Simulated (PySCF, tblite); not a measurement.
**C4H11GaSSi2: geometry, infrared bands and NMR shifts**

What infrared bands and NMR shifts should C4H11GaSSi2 (`C#C[Si@@H]([CH2][GaH2])[SiH2]SC`) show?

Computed with tblite 0.8.0 and PySCF 2.14.0, with density-fitted response routines of our own, on a single molecule in the gas phase. Atoms are numbered from 0 throughout.

## Step 1: Starting geometry

19 atoms, charge 0, multiplicity 1; geometry from: force field or distance geometry start.

Bonds of the start (Å): C0–C1 1.22, C1–Si2 1.82, Si2–C3 1.86, C3–Ga4 2.01, Si2–Si5 2.20, Si5–S6 2.13, S6–C7 1.79, C0–H8 1.07, Si2–H9 1.50, C3–H10 1.09, C3–H11 1.12, Ga4–H12 1.69, Ga4–H13 1.65, Si5–H14 1.47, Si5–H15 1.48, C7–H16 1.12, C7–H17 1.10, C7–H18 1.12.

## Step 2: Geometry optimisation with GFN2-xTB

The job: settings as JSON, then the geometry in Å.

```
{"job": {"kind": "relax", "xc": "GFN2-xTB", "basis": "xTB"}, "charge": 0, "multiplicity": 1}
C     -1.801900    -1.268800     2.536000
C     -1.316800    -1.192400     1.417700
Si    -0.573500    -1.115500    -0.242500
C     -0.861900     0.553300    -1.012300
Ga    -1.950900     1.823300     0.096300
Si     1.510600    -1.807300    -0.258800
S      2.972100    -0.264400    -0.234500
C      2.456500     1.272100     0.534000
H     -2.245100    -1.314200     3.506500
H     -1.356000    -2.098800    -1.052900
H      0.062900     0.883500    -1.490000
H     -1.667100     0.427000    -1.784700
H     -3.510800     1.299000     0.494600
H     -2.341900     3.147900    -0.812700
H      1.811200    -2.737500     0.838800
H      1.698200    -2.546400    -1.523200
H      1.844600     1.860000    -0.198000
H      1.916400     1.156900     1.479800
H      3.343300     1.931500     0.728800
```

Started as:

```bash
OMP_NUM_THREADS=1 python probes_run.py task.json out
```

One launch serves the whole session: the jobs run in the order shown.

The log of the run:

```text
step      E/eV     max force
  0    -596.61848    2.625
  1    -596.75816    5.180
  2    -596.90225    2.049
  3    -596.99074    0.959
  4    -597.09541    0.912
  5    -597.17338    1.084
  6    -597.22229    0.568
  7    -597.27512    0.428
  8    -597.31265    0.617
  9    -597.34805    0.643
 10    -597.38574    0.534
 11    -597.41556    0.424
 12    -597.43919    0.338
 13    -597.45922    0.314
 14    -597.47613    0.374
 15    -597.48886    0.289
 16    -597.49854    0.191
 17    -597.50476    0.197
 18    -597.50978    0.224
 19    -597.51613    0.196
 20    -597.52317    0.225
 21    -597.52878    0.186
 22    -597.53247    0.131
 23    -597.53543    0.130
 24    -597.53866    0.166
 25    -597.54242    0.172
 26    -597.54592    0.137
 27    -597.54891    0.114
 28    -597.55196    0.120
 29    -597.55563    0.147
 30    -597.55971    0.173
 31    -597.56344    0.168
 32    -597.56657    0.149
 33    -597.57002    0.180
 34    -597.57497    0.250
 35    -597.58191    0.318
 36    -597.59017    0.320
 37    -597.59721    0.235
 38    -597.60173    0.162
 39    -597.60560    0.170
 40    -597.61008    0.202
 41    -597.61572    0.263
 42    -597.62305    0.291
 43    -597.63105    0.217
 44    -597.63875    0.176
 45    -597.64484    0.229
 46    -597.64907    0.183
 47    -597.65177    0.135
 48    -597.65565    0.173
 49    -597.65821    0.177
 50    -597.66050    0.117
 51    -597.66189    0.071
 52    -597.66308    0.087
 53    -597.66465    0.147
 54    -597.66721    0.203
 55    -597.67042    0.189
 56    -597.67341    0.155
 57    -597.67605    0.192
 58    -597.67946    0.219
 59    -597.68446    0.336
 60    -597.69126    0.248
 61    -597.69722    0.299
 62    -597.70220    0.273
 63    -597.70652    0.216
 64    -597.71240    0.176
 65    -597.72480    0.237
 66    -597.73623    0.310
 67    -597.74628    0.448
 68    -597.75547    0.445
 69    -597.76529    0.511
 70    -597.77454    0.235
 71    -597.78338    0.276
 72    -597.79650    0.252
 73    -597.81104    0.250
 74    -597.82295    0.211
 75    -597.82763    0.366
 76    -597.84067    0.175
 77    -597.84590    0.137
 78    -597.84972    0.131
 79    -597.85248    0.118
 80    -597.85547    0.109
 81    -597.85760    0.129
 82    -597.85948    0.132
 83    -597.86129    0.102
 84    -597.86297    0.109
 85    -597.86462    0.118
 86    -597.86645    0.116
 87    -597.86874    0.115
 88    -597.87179    0.121
 89    -597.87551    0.135
 90    -597.87920    0.155
 91    -597.88221    0.130
 92    -597.88465    0.118
 93    -597.88691    0.108
 94    -597.88926    0.120
 95    -597.89178    0.144
 96    -597.89414    0.112
 97    -597.89598    0.099
 98    -597.89724    0.088
 99    -597.89821    0.085
100    -597.89901    0.067
101    -597.89985    0.071
102    -597.90044    0.065
103    -597.90100    0.053
104    -597.90155    0.071
105    -597.90231    0.063
106    -597.90332    0.101
107    -597.90431    0.080
108    -597.90491    0.074
109    -597.90519    0.050
110    -597.90543    0.051
111    -597.90582    0.047
112    -597.90636    0.056
113    -597.90684    0.045
114    -597.90718    0.040
115    -597.90744    0.044
116    -597.90771    0.045
117    -597.90797    0.041
118    -597.90816    0.024
119    -597.90826    0.019
120    -597.90833    0.026
121    -597.90840    0.020
122    -597.90850    0.019
123    -597.90859    0.019
124    -597.90866    0.017
125    -597.90871    0.019
126    -597.90876    0.017
127    -597.90880    0.014
128    -597.90883    0.012
129    -597.90886    0.014
130    -597.90890    0.018
131    -597.90895    0.018
132    -597.90899    0.015
133    -597.90903    0.014
134    -597.90906    0.013
135    -597.90911    0.015
136    -597.90917    0.018
137    -597.90926    0.019
138    -597.90936    0.024
139    -597.90944    0.023
140    -597.90949    0.017
141    -597.90951    0.013
142    -597.90953    0.015
143    -597.90956    0.015
144    -597.90960    0.013
145    -597.90963    0.012
146    -597.90965    0.013
147    -597.90967    0.017
148    -597.90970    0.019
149    -597.90973    0.014
150    -597.90977    0.015
151    -597.90980    0.013
152    -597.90982    0.015
153    -597.90984    0.011
154    -597.90986    0.006
```

Along the way: (not every step is listed)

```csv
step,energy from step 0 (eV),largest force (eV/Å)
0,0.0000,2.6250
1,-0.1397,5.1801
2,-0.2838,2.0494
3,-0.3723,0.9592
4,-0.4769,0.9116
5,-0.5549,1.0841
6,-0.6038,0.5682
7,-0.6566,0.4278
8,-0.6942,0.6174
22,-0.9140,0.1314
36,-0.9717,0.3205
50,-1.0420,0.1165
64,-1.0939,0.1759
78,-1.2312,0.1306
92,-1.2662,0.1177
106,-1.2848,0.1011
120,-1.2899,0.0265
134,-1.2906,0.0135
148,-1.2912,0.0185
149,-1.2912,0.0141
150,-1.2913,0.0149
151,-1.2913,0.0130
152,-1.2913,0.0149
153,-1.2914,0.0112
154,-1.2914,0.0061
```

Close pairs (by a distance rule), those that changed most:

```csv
bond,before (Å),after (Å),change (Å)
Si2–Si5,2.196,2.327,+0.131
Ga4–H12,1.693,1.563,-0.130
Ga4–H13,1.653,1.568,-0.085
C1–Si2,1.821,1.884,+0.063
Si2–C3,1.860,1.910,+0.050
C7–H18,1.122,1.085,-0.037
C3–Ga4,2.007,2.041,+0.035
C7–H16,1.121,1.092,-0.029
```

The next job starts from the end point, and lists it.

## Step 3: Harmonic vibrations with GFN2-xTB

The job: settings as JSON, then the geometry in Å.

```
{"job": {"kind": "ir", "xc": "GFN2-xTB", "basis": "xTB"}, "charge": 0, "multiplicity": 1}
C     -1.689565    -0.328202     2.110767
C     -1.232478    -0.931713     1.162559
Si    -0.594262    -1.309668    -0.569237
C     -1.106561     0.331208    -1.401919
Ga    -1.866213     1.392235     0.168058
Si     1.689292    -1.726955    -0.408524
S      2.838304     0.085479    -0.531290
C      2.033844     1.064337     0.775973
H     -2.058202     0.007701     3.045759
H     -1.395530    -2.467742    -1.002034
H     -0.258769     0.801099    -1.911837
H     -1.872327     0.152771    -2.163730
H     -3.410468     1.549049     0.352827
H     -1.046577     2.455915     0.978489
H      2.062947    -2.367938     0.855890
H      2.235411    -2.494362    -1.518392
H      1.002324     1.288012     0.495891
H      2.062662     0.520237     1.715646
H      2.596365     1.987788     0.867969
```

The log of the run:

```text
mode    cm-1     km/mol
  1      28.2      0.28
  2      59.5      4.44
  3      72.0      0.64
  4      83.0      1.10
  5      96.6      0.28
  6     113.4     12.92
  7     136.4      1.09
  8     139.2      0.10
  9     163.2      2.20
 10     202.5      0.38
 11     241.8     22.57
 12     282.6     29.09
 13     323.1      9.31
 14     346.6     31.17
 15     385.5     32.44
 16     407.4     10.77
 17     488.8    105.03
 18     497.4    161.38
 19     515.2     13.82
 20     561.8     19.23
 21     582.2     28.35
 22     592.6     53.03
 23     606.9    417.31
 24     634.5    168.12
 25     660.6    395.29
 26     676.0      2.15
 27     677.0      8.38
 28     720.4    321.57
 29     724.5     26.22
 30     750.6    344.28
 31     764.5    147.46
 32     927.6      2.19
 33     944.5      1.74
 34     959.4      0.40
 35     994.4     87.94
 36    1321.7      1.11
 37    1418.2      1.78
 38    1434.2      4.54
 39    1455.3      9.31
 40    1607.7    262.35
 41    1649.5    642.41
 42    2116.6     10.91
 43    2156.4    339.58
 44    2216.7    245.53
 45    2317.3    225.40
 46    2905.8     34.00
 47    2914.7     12.18
 48    2947.0     16.08
 49    3023.7      6.07
 50    3056.8      0.59
 51    3258.4      4.13
```

The strongest bands and the atoms that carry them (share of the mass-weighted mode):

```csv
cm⁻¹,km/mol,atoms
607,417.3,"H9 32 %, C3 19 %, H11 14 %, H10 11 %"
661,395.3,"H14 30 %, H8 29 %, H15 23 %"
720,321.6,"C3 34 %, Si2 25 %, H13 14 %"
751,344.3,"H13 32 %, H12 28 %, C3 15 %"
1608,262.4,"H13 86 %, H12 12 %"
1650,642.4,"H12 86 %, H13 12 %"
2156,339.6,H9 97 %
2217,245.5,H14 97 %
```

## Step 4: Nuclear shieldings: PBE0/pcSseg-1

The job, as its differences from that of step 3:

```diff
@@ -1,2 +1,2 @@
-{"job": {"kind": "ir", "xc": "GFN2-xTB", "basis": "xTB"}, "charge": 0, "multiplicity": 1}
+{"job": {"kind": "nmr", "xc": "PBE0", "basis": "pcSseg-1"}, "charge": 0, "multiplicity": 1}
 C     -1.689565    -0.328202     2.110767
```

Method: GIAO PBE0/pcSseg-1 NMR shielding, non-relativistic, gas phase.

The log of the run:

```text
coarse grid: 74472 points
cycle   1  E = -3059.8167111536  dE = -2.307e-02  |g| = 1.032e+00  |ddm| = 4.148e+00
cycle   2  E = -3059.7484972520  dE =  6.821e-02  |g| = 1.197e+00  |ddm| = 1.459e+00
cycle   3  E = -3059.9288954650  dE = -1.804e-01  |g| = 1.201e-01  |ddm| = 9.161e-01
cycle   4  E = -3059.9303995503  dE = -1.504e-03  |g| = 8.789e-02  |ddm| = 1.691e-01
cycle   5  E = -3059.9322960765  dE = -1.897e-03  |g| = 1.874e-02  |ddm| = 7.548e-02
cycle   6  E = -3059.9323808550  dE = -8.478e-05  |g| = 5.742e-03  |ddm| = 2.054e-02
cycle   7  E = -3059.9323890690  dE = -8.214e-06  |g| = 1.007e-03  |ddm| = 6.237e-03
final grid: 152816 points
cycle   8  E = -3059.9324668687  dE =  2.737e-09  |g| = 1.208e-03  |ddm| = 4.093e-03
cycle   9  E = -3059.9324663692  dE =  4.995e-07  |g| = 1.856e-03  |ddm| = 3.159e-03
cycle  10  E = -3059.9324672068  dE = -8.376e-07  |g| = 3.920e-04  |ddm| = 1.861e-03
cycle  11  E = -3059.9324672447  dE = -3.792e-08  |g| = 6.364e-05  |ddm| = 3.136e-04
cycle  12  E = -3059.9324672458  dE = -1.083e-09  |g| = 7.999e-06  |ddm| = 7.003e-05
cycle  13  E = -3059.9324672458  dE = -1.546e-11  |g| = 3.215e-06  |ddm| = 1.318e-05
converged SCF energy = -3059.9324672458

GIAO shielding tensors (ppm)
atom      isotropic    diamagn.    paramagn.     s11        s22        s33       span
  0 C       80.332     261.256    -180.924     -7.746     16.031    232.711    240.457
  1 C       90.047     266.402    -176.355    -15.750     -2.529    288.420    304.170
  2 Si     419.373     879.972    -460.598    395.437    402.956    459.726     64.289
  3 C      210.888     257.246     -46.359    204.527    208.535    219.601     15.074
  4 Ga    1402.102    2638.379   -1236.277   1334.359   1428.011   1443.937    109.577
  5 Si     399.012     878.850    -479.838    339.433    402.959    454.645    115.212
  6 S      721.102    1057.414    -336.312    601.764    657.505    904.037    302.273
  7 C      169.183     253.960     -84.777    157.210    164.775    185.565     28.355
  8 H       28.971      32.807      -3.836     23.378     24.937     38.598     15.219
  9 H       26.781      27.969      -1.188     23.657     24.038     32.648      8.991
 10 H       31.343      32.037      -0.694     25.666     29.108     39.256     13.590
 11 H       31.429      29.634       1.794     26.160     26.801     41.325     15.166
 12 H       26.237      28.737      -2.500     19.870     21.573     37.268     17.398
 13 H       26.074      29.736      -3.662     20.042     22.834     35.345     15.303
 14 H       26.791      28.251      -1.460     22.332     25.182     32.860     10.528
 15 H       27.182      28.073      -0.891     23.166     24.869     33.510     10.343
 16 H       28.568      34.124      -5.556     20.357     26.959     38.388     18.031
 17 H       29.540      32.082      -2.542     25.753     26.817     36.051     10.298
 18 H       29.456      30.130      -0.674     23.504     26.912     37.953     14.449
```

Wall time 2.2 min (1 thread of Arm Neoverse N1, shared host); peak memory 1.1 GiB.

Shifts follow as δ = σ(reference) − σ, with reference shieldings (ppm) from runs at the same level and on the same kind of geometry: 1H TMS 31.72, 13C TMS 186.9, 29Si TMS 349.2, 33S CS2 504. The references are single molecules in the gas phase. Atoms listed in one row are averaged.

```csv
atoms,environment,σ (ppm),δ (ppm)
C0,terminal alkyne carbon,80.3,106.6
C1,alkyne carbon,90.0,96.9
C7,methyl carbon bonded to S,169.2,17.7
C3,sp3 CH2 bonded to Ga and Si,210.9,-24.0
"H12, H13",hydrogen on a Ga bonded to C,26.16,5.56
H9,"hydrogen on a silicon bonded to 2 C, Si",26.78,4.94
H14,"hydrogen on a silicon bonded to S, Si",26.79,4.93
H15,"hydrogen on a silicon bonded to S, Si",27.18,4.54
H8,hydrogen on a terminal alkyne carbon,28.97,2.75
"H16, H17, H18",hydrogen on a methyl carbon bonded to S,29.19,2.53
H10,hydrogen on an sp3 CH2 bonded to Ga and Si,31.34,0.37
H11,hydrogen on an sp3 CH2 bonded to Ga and Si,31.43,0.29
Si5,"silicon bonded to S, Si, 2 H",399.0,-49.9
Si2,"silicon bonded to 2 C, Si, H",419.4,-70.2
Ga4,"Ga bonded to C, 2 H",1402,–
S6,"sulfur bonded to C, Si",721,-217
```

Charges from the same density, by scheme (e):

```csv
atoms,Mulliken,IAO,Hirshfeld,ESP fit
C0,-0.19,-0.19,-0.05,-0.35
C1,-0.20,-0.28,-0.11,-0.10
Si2,0.55,0.62,0.29,0.40
C3,-0.87,-0.80,-0.27,-0.54
Ga4,0.38,0.46,0.34,0.64
Si5,0.32,0.39,0.22,0.15
S6,-0.29,-0.16,-0.09,-0.26
C7,-0.44,-0.49,-0.12,-0.28
```

Mayer bond orders: C0–C1 2.48, C1–Si2 0.75, Si2–C3 0.94, C3–Ga4 0.79, Si2–Si5 0.86, Si5–S6 0.97, S6–C7 1.00.

Orbitals, density, ELF and potential are computed afterwards from the orbital file.

Frontier orbitals at PBE0/pcSseg-1, with the share of their density that lies nearest to each atom:

```csv
orbital,energy (eV),lies on
HOMO,-6.84,S6 74 %
LUMO,-1.24,C1 22 %; C0 11 %; Si2 11 %
```

ELF in a plane through or near 7 of the atoms.

Ten even steps from ' ' (0.00) to '@' (1.00):
```
                                                        
                                                        
                                                        
                ::**##++                                
                ##@@@@@@::      **@@@@##::              
                **@@@@@@--..    @@@@@@@@##              
        ::----..::**====%%@@--  @@@@@@@@**              
      ::**%%%%####%%==**@@@@++  @@@@##**--::----..      
      --##@@@@....++**==%%%%..  ::::**==::%%@@@@%%      
      ::++%%%%::--++++..      ....==--##..@@@@@@@@..    
        ..--++##%%%%++..  ..--++**..::..==@@@@@@@@..    
              ::==++==----++%%%%##**--::--@@@@@@**      
          ::++##++----++++++%%@@**==..    ::==::        
        --@@@@@@@@==::----==****--::..                  
        ::@@@@@@@@--    ..::::..                        
          ::##%%==        ....                          
                                                        
                                                        
                                                        
                                                        
```
The map spans 12.6 Å across and 11.1 Å up, centred on the molecule. Atoms in the plane (x, y in Å): Ga4 (2.2, 0.4), S6 (-2.7, 0.6), C7 (-1.5, 1.8), H12 (3.7, 0.1), H13 (1.9, 1.9), H16 (-0.5, 1.5), H18 (-1.7, 2.7).

log10 of the density (e/Å³) in the same plane.

Values, 10 rows by 14 columns:
```
-4.0 -4.0 -4.0 -4.0 -4.0 -4.0 -4.0 -4.0 -4.0 -4.0 -4.0 -4.0 -4.0 -4.0
-4.0 -4.0 -4.0 -4.0 -3.2 -2.8 -3.2 -3.9 -3.7 -3.5 -3.9 -4.0 -4.0 -4.0
-3.8 -4.0 -3.9 -2.9 -1.3 -0.5 -1.5 -2.4 -2.0 -1.8 -2.3 -3.3 -4.0 -4.0
-3.1 -3.2 -2.1 -1.4 -0.6  0.3 -0.2 -1.2 -0.6  0.0 -1.2 -2.3 -3.0 -4.0
-3.4 -3.0 -1.4 -0.1  0.6 -0.2 -0.5 -1.2 -0.6  1.0 -0.3 -0.9 -1.9 -3.3
-4.0 -3.3 -1.8 -0.7 -0.1 -0.6 -1.3 -0.8 -0.3  0.2 -0.4 -0.5 -1.7 -3.2
-4.0 -3.6 -2.2 -1.1 -0.7 -0.9 -0.7 -0.2 -0.2 -1.1 -1.8 -2.1 -2.7 -3.9
-4.0 -3.7 -2.3 -1.3 -1.2 -1.7 -1.4 -1.0 -1.4 -2.0 -3.0 -3.6 -4.0 -4.0
-4.0 -4.0 -3.4 -2.8 -2.7 -2.9 -2.5 -2.2 -2.5 -3.2 -4.0 -4.0 -4.0 -4.0
-4.0 -4.0 -4.0 -4.0 -4.0 -4.0 -3.8 -3.6 -3.8 -4.0 -4.0 -4.0 -4.0 -4.0
```
The map spans 12.6 Å across and 11.1 Å up, centred on the molecule. Atoms in the plane (x, y in Å): Ga4 (2.2, 0.4), S6 (-2.7, 0.6), C7 (-1.5, 1.8), H12 (3.7, 0.1), H13 (1.9, 1.9), H16 (-0.5, 1.5), H18 (-1.7, 2.7).

On the surface of density 0.002 e/bohr³ the electrostatic potential runs from -0.93 V near S6 to 1.79 V near H8.

## Step 5: Results

```
                                                              quantity                                               value
                             strongest single infrared mode (GFN2-xTB)                               1650 cm⁻¹, 642 km/mol
                                          zero-point energy (GFN2-xTB)                                       74.6 kcal/mol
                                13C shifts against TMS (PBE0/pcSseg-1)                        106.6, 96.9, 17.7, -24.0 ppm
1H shifts against TMS (PBE0/pcSseg-1, means over atoms taken as alike)  5.56, 4.94, 4.93, 4.54, 2.75, 2.53, 0.37, 0.29 ppm
                               29Si shifts against TMS (PBE0/pcSseg-1)                                    -49.9, -70.2 ppm
                                33S shifts against CS2 (PBE0/pcSseg-1)                                            -217 ppm
                                      shieldings of Ga (PBE0/pcSseg-1)                                      Ga4 1402.1 ppm
                                 surface potential, least and greatest                                  -0.93 V and 1.79 V
```

In words: The optimisation took 154 steps and gained 1.291 eV; among the close pairs (by a distance rule), Si2–Si5 changed most, from 2.196 to 2.327 Å. All 51 modes are real, so the xTB geometry is a minimum. The strongest single mode, at 1650 cm⁻¹, moves mainly H12. GFN2-xTB is a fitted tight-binding method: band positions and strengths are rough. Its intensities can rank the bands wrongly. By nearest atom (PBE0/pcSseg-1), the HOMO sits on S6 74 % and the LUMO on C1 22 %; C0 11 %. Spin-orbit coupling is left out, which matters for shieldings and couplings at and beside the heavy atoms.
